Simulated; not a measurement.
# CH5B2FO: the cost of one run

Program: an electronic-structure code through its Python package. Level of theory: Hartree-Fock/def2-TZVP. These are calculated values, not measurements.

### 1 The system

Bond lengths: B1–B2 1.614 Å, B2–F3 1.416 Å, B2–O4 1.415 Å, O4–C5 1.383 Å, B1–H6 1.251 Å, B1–H7 1.182 Å, C5–H8 1.128 Å, C5–H9 1.145 Å, C5–H10 1.134 Å. Angles: B1–B2–F3 117.7°, B1–B2–O4 123.7°, F3–B2–O4 118.4°, B2–B1–H6 119.4°, B2–B1–H7 123.9°, H6–B1–H7 116.6°, B2–O4–C5 112.2°, O4–C5–H8 113.2°, O4–C5–H9 113.3°, O4–C5–H10 110.6°, H8–C5–H9 107.3°, H8–C5–H10 108.4°, H9–C5–H10 103.4°.

No structure file is read: the coordinates are typed or built in the script.

### 2 The script

File ch5b2fo_bde.py:

```python
import dft as az


def single_point(molecule, charge=0, unpaired=0):
    calc = (
        molecule.calculation()
        .basis(gaussian="def2-TZVP")
        .functional("HF")
    )
    if charge:
        calc = calc.charge(charge)
    if unpaired:
        calc = calc.spin("collinear", total=unpaired)
    report = calc.run().report
    if report["published_state_doubts"]:
        print("  doubts:", report["published_state_doubts"])
    return report["free_energy_ev"]

def without(molecule, index):
    rest = az.Crystal.molecule()
    for i, site in enumerate(molecule.cartesian_sites):
        if i != index:
            rest = rest.atom(site.symbol, site.position_ang)
    return rest


def main() -> None:
    ch5b2fo = (
        az.Crystal.molecule()
        .atom("B", [0.1394, 0.3258, -1.8349])
        .atom("B", [0.4716, -0.5919, -0.5499])
        .atom("F", [1.7624, -1.1674, -0.467])
        .atom("O", [-0.4714, -0.9037, 0.4581])
        .atom("C", [-0.451, 0.0112, 1.4947])
        .atom("H", [-0.9949, 0.8417, -1.9446])
        .atom("H", [0.9312, 0.6069, -2.6664])
        .atom("H", [-0.6299, 1.0717, 1.1557])
        .atom("H", [-1.2158, -0.2179, 2.3153])
        .atom("H", [0.5415, -0.0275, 2.0418])
    )

    whole = single_point(ch5b2fo, 0)
    hydrogen = single_point(az.Crystal.molecule().atom("H", (0, 0, 0)), 0, 1)
    print(f"E(molecule) = {whole:.5f} eV, E(H) = {hydrogen:.5f} eV")
    for index in [6, 9]:
        radical = single_point(without(ch5b2fo, index), 0, 1)
        print(f"H{index}: homolysis {(radical + hydrogen - whole):.3f} eV")


if __name__ == "__main__":
    main()
```

### 3 What the engine is handed

The engine receives this input (first run):

```yaml
crystal:
  periodic: [false, false, false]
  atoms:
    - { symbol: B, position_ang: [0.1394, 0.3258, -1.8349] }
    - { symbol: B, position_ang: [0.4716, -0.5919, -0.5499] }
    - { symbol: F, position_ang: [1.7624, -1.1674, -0.467] }
    - { symbol: O, position_ang: [-0.4714, -0.9037, 0.4581] }
    - { symbol: C, position_ang: [-0.451, 0.0112, 1.4947] }
    - { symbol: H, position_ang: [-0.9949, 0.8417, -1.9446] }
    - { symbol: H, position_ang: [0.9312, 0.6069, -2.6664] }
    - { symbol: H, position_ang: [-0.6299, 1.0717, 1.1557] }
    - { symbol: H, position_ang: [-1.2158, -0.2179, 2.3153] }
    - { symbol: H, position_ang: [0.5415, -0.0275, 2.0418] }
basis:
  gaussian:
    orbitals: def2-TZVP
hamiltonian:
  xc: hf
```

### 4 The run

Command:

```sh
$ python ch5b2fo_bde.py
```

What time and memory should one allow on 1 thread of Arm Neoverse V2, shared host?

About 27 s, with a peak of 0.59 GiB.
